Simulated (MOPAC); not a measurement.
# InHSBrF (SMILES [F][In]([SH])[Br]): PM7

What is the adiabatic ionisation energy of InHSBrF at PM7? 

The results are computed with MOPAC 23.2.5.

6 further runs of the same task are left out: 6 set aside as unsound or not needed.

## 1. The system as given

InHSBrF has 5 atoms, charge 0, and is taken as a singlet. As SMILES, `[F][In]([SH])[Br]`. All atoms were displaced at random from a relaxed shape. The run starts from this shape.

Bond lengths: F1–In2 1.937 Å, In2–S3 2.347 Å, In2–Br4 2.418 Å, S3–H5 1.332 Å. Angles: F1–In2–S3 117.4°, F1–In2–Br4 115.9°, S3–In2–Br4 126.7°, In2–S3–H5 93.2°.

## 2. A geometry optimisation at PM7

Input file calc.mop:

```
PM7 EF CYCLES=300 DISP GNORM=0.02 MULLIK BONDS THREADS=1 AUX(PRECISION=6)
BrFHInS charge 0
[F][In]([SH])[Br]
F     -1.135872    -1.051206     1.899194
In    -0.337111    -0.390251     0.262796
S      1.089270     1.466480     0.431314
Br    -0.933620    -1.576703    -1.757551
H      1.350360     1.477709    -0.874313
```

The run is started by

```console
$ mopac calc.mop
```

calc.out:

```text
MOPAC v23.2.5
PM7 CALCULATION RESULTS
[...]
 *  GNORM      - EXIT WHEN GRADIENT NORM DROPS BELOW 0.020
[...]
           Empirical Formula: H F In S Br  =     5 atoms
      MOLECULAR POINT GROUP   :   Cs
[...]
 CYCLE:     1 TIME:   0.016 TIME LEFT:  2.00D  GRAD.:    69.342 HEAT: -77.89509
[...]
 CYCLE:    20 TIME:   0.000 TIME LEFT:  2.00D  GRAD.:     0.020 HEAT: -82.51297
[...]
     SCF FIELD WAS ACHIEVED
[...]
                              SUM =        -82.51297 KCAL/MOL = FINAL HEAT OF FORMATION
          TOTAL ENERGY            =       -935.21443 EV
          ELECTRONIC ENERGY       =      -1814.48593 EV
          CORE-CORE REPULSION     =        879.27150 EV
          COSMO AREA              =        136.38 SQUARE ANGSTROMS
          COSMO VOLUME            =        124.79 CUBIC ANGSTROMS
          GRADIENT NORM           =          0.01994          =       0.00892 PER ATOM
          IONIZATION POTENTIAL    =          9.779824 EV
          HOMO LUMO ENERGIES (EV) =         -9.780 -1.625
          NO. OF FILLED LEVELS    =         12
          MOLECULAR WEIGHT        =        246.7903         POINT GROUP:  Cs
[...]
                             CARTESIAN COORDINATES
   1    F       -1.159722410    -1.063469498     1.997494503
   2   In       -0.406618149    -0.454212504     0.363276551
   3    S        1.110964394     1.454286082     0.275917253
   4   Br       -0.857022750    -1.492332897    -1.809303310
   5    H        1.391420371     1.531192581    -1.036339023
           Empirical Formula: H F In S Br  =     5 atoms
      MOLECULAR POINT GROUP   :   Cs
[...]
              NET ATOMIC CHARGES AND DIPOLE CONTRIBUTIONS
  ATOM NO.   TYPE          CHARGE      No. of ELECS.   s-Pop       p-Pop       d-Pop
    1          F          -0.534562        7.5346     1.95972     5.57484
    2         In           0.925151        2.0748     0.47801     1.59684
    3          S          -0.343242        6.3432     1.89733     4.34487     0.10105
    4         Br          -0.227630        7.2276     1.93514     5.29137     0.00112
    5          H           0.180284        0.8197     0.81972
 DIPOLE           X         Y         Z       TOTAL
 POINT-CHG.     1.481     1.272    -2.889     3.487
 HYBRID        -0.565    -0.497     1.022     1.269
 SUM            0.916     0.775    -1.867     2.219
[...]
 * JOB ENDED NORMALLY *
[...]
```

It took 0.1 s on 1 thread of Arm Neoverse V1, shared host.

The path in brief:

| step | energy from the first frame kept (eV) | largest force (eV/Å) |
| --- | --- | --- |
| 0 | 0.0000 | 2.5162 |
| 1 | -0.0848 | 1.4017 |
| 2 | -0.1171 | 1.2005 |
| 3 | -0.1317 | 1.1163 |
| 4 | -0.1709 | 0.4996 |
| 5 | -0.1860 | 0.2328 |
| 6 | -0.1967 | 0.1449 |
| 7 | -0.1985 | 0.0301 |
| 8 | -0.1986 | 0.0296 |
| 9 | -0.1989 | 0.0531 |
| 10 | -0.1993 | 0.0542 |
| 11 | -0.2001 | 0.0214 |
| 12 | -0.2001 | 0.0104 |
| 13 | -0.2001 | 0.0105 |
| 14 | -0.2002 | 0.0152 |
| 15 | -0.2002 | 0.0131 |
| 16 | -0.2002 | 0.0016 |
| 17 | -0.2002 | 0.0015 |
| 18 | -0.2003 | 0.0007 |
| 19 | -0.2003 | 0.0006 |

After the run. Bond lengths: F1–In2 1.900 Å, In2–S3 2.440 Å, In2–Br4 2.450 Å, S3–H5 1.344 Å. Angles: F1–In2–S3 121.9°, F1–In2–Br4 123.7°, S3–In2–Br4 114.5°, In2–S3–H5 102.1°.

## 3. The doublet cation: a geometry optimisation at PM7

Input file brfhins.mop:

```
PM7 CHARGE=1 DOUBLET GNORM=0.05 CYCLES=300 DISP THREADS=1 AUX(PRECISION=6)
BrFHInS, PM7

F     -1.159722 +1    -1.063469 +1     1.997495 +1
In    -0.406618 +1    -0.454213 +1     0.363277 +1
S      1.110964 +1     1.454286 +1     0.275917 +1
Br    -0.857023 +1    -1.492333 +1    -1.809303 +1
H      1.391420 +1     1.531193 +1    -1.036339 +1
```

The run is started by

```console
$ mopac brfhins.mop
```

brfhins.out:

```text
MOPAC v23.2.5
PM7 CALCULATION RESULTS
[...]
 *  GNORM      - EXIT WHEN GRADIENT NORM DROPS BELOW 0.050
[...]
           Empirical Formula: H F In S Br  =     5 atoms
      MOLECULAR POINT GROUP   :   Cs
[...]
 CYCLE:     1 TIME:   0.023 TIME LEFT:  2.00D  GRAD.:    55.698 HEAT:  135.6178
[...]
 CYCLE:    27 TIME:   0.000 TIME LEFT:  2.00D  GRAD.:     0.031 HEAT:  133.2148
[...]
     SCF FIELD WAS ACHIEVED
[...]
                              SUM =        133.21484 KCAL/MOL = FINAL HEAT OF FORMATION
          TOTAL ENERGY            =       -925.85866 EV
          ELECTRONIC ENERGY       =      -1803.06617 EV
          CORE-CORE REPULSION     =        877.20751 EV
          COSMO AREA              =        136.23 SQUARE ANGSTROMS
          COSMO VOLUME            =        125.21 CUBIC ANGSTROMS
          GRADIENT NORM           =          0.03089          =       0.01381 PER ATOM
          IONIZATION POTENTIAL    =         14.679782 EV
          ALPHA SOMO LUMO (EV)    =        -14.698 -7.448
          BETA  SOMO LUMO (EV)    =        -14.680 -8.886
          NO. OF ALPHA ELECTRONS  =         12
          NO. OF BETA  ELECTRONS  =         11
          MOLECULAR WEIGHT        =        246.7903         POINT GROUP:  Cs
[...]
                             CARTESIAN COORDINATES
   1    F       -1.081283628    -0.927683672     2.055646962
   2   In       -0.447324025    -0.531937183     0.330150294
   3    S        1.114562090     1.472428864     0.323152035
   4   Br       -0.854398463    -1.490887746    -1.836078853
   5    H        1.441679621     1.656050930    -0.963234146
           Empirical Formula: H F In S Br  =     5 atoms
      MOLECULAR POINT GROUP   :   Cs
[...]
              NET ATOMIC CHARGES AND DIPOLE CONTRIBUTIONS
  ATOM NO.   TYPE          CHARGE      No. of ELECS.   s-Pop       p-Pop       d-Pop
    1          F          -0.484775        7.4848     1.95898     5.52579
    2         In           0.974303        2.0257     0.48939     1.53630
    3          S           0.386832        5.6132     1.87960     3.60685     0.12671
    4         Br          -0.032108        7.0321     1.92541     5.10528     0.00142
    5          H           0.155748        0.8443     0.84425
 DIPOLE           X         Y         Z       TOTAL
 POINT-CHG.     5.710     6.774    -1.904     9.062
 HYBRID        -0.076     0.118     1.245     1.253
 SUM            5.634     6.892    -0.659     8.926
[...]
                    (S**2)  =    0.774016
[...]
 * JOB ENDED NORMALLY *
[...]
```

Run time: 0.16 s. Hardware: 1 thread of Arm Neoverse V1, shared host.

The path in brief:

| step | energy from the first frame kept (eV) | largest force (eV/Å) |
| --- | --- | --- |
| 0 | 0.0000 | 1.9535 |
| 2 | -0.0765 | 0.4286 |
| 4 | -0.0876 | 0.2169 |
| 6 | -0.0928 | 0.1194 |
| 8 | -0.0988 | 0.0642 |
| 10 | -0.1002 | 0.0448 |
| 12 | -0.1036 | 0.0253 |
| 14 | -0.1037 | 0.0153 |
| 16 | -0.1039 | 0.0329 |
| 18 | -0.1041 | 0.0097 |
| 20 | -0.1042 | 0.0039 |
| 22 | -0.1042 | 0.0027 |
| 24 | -0.1042 | 0.0017 |
| 26 | -0.1042 | 0.0011 |

After the run. Bond lengths: F1–In2 1.880 Å, In2–S3 2.541 Å, In2–Br4 2.404 Å, S3–H5 1.340 Å. Angles: F1–In2–S3 112.1°, F1–In2–Br4 133.3°, S3–In2–Br4 114.6°, In2–S3–H5 105.1°.

## 4. Results

Level: PM7.

```
                                                               quantity           value
                                    run 1, PM7: total energy at the end    -34.36850 Eh
                                              run 1, PM7: dipole moment          2.22 D
                                                run 1, PM7: HOMO energy        -9.78 eV
                                                run 1, PM7: LUMO energy        -1.62 eV
                                              run 1, PM7: HOMO–LUMO gap         8.15 eV
                                          run 1, PM7: dispersion energy    -1.83 kJ/mol
                                          run 1, PM7: heat of formation  -82.5 kcal/mol
                                doublet cation: total energy at the end    -34.02468 Eh
                             doublet cation: HOMO energy (over α and β)       -14.68 eV
                             doublet cation: LUMO energy (over α and β)        -8.89 eV
                                      doublet cation: dispersion energy    -1.92 kJ/mol
                                      doublet cation: heat of formation  133.2 kcal/mol
                                                   doublet cation: ⟨S²⟩           0.774
adiabatic ionisation energy (to the doublet cation, no zero-point term)        9.355 eV
```

What this shows: The adiabatic ionisation energy (to the doublet cation, no zero-point term) is 9.35 eV (903 kJ/mol). The optimisation (run 1, PM7) took 19 steps and changed the energy by -0.200 eV. The optimisation (doublet cation) took 26 steps and changed the energy by -0.104 eV.
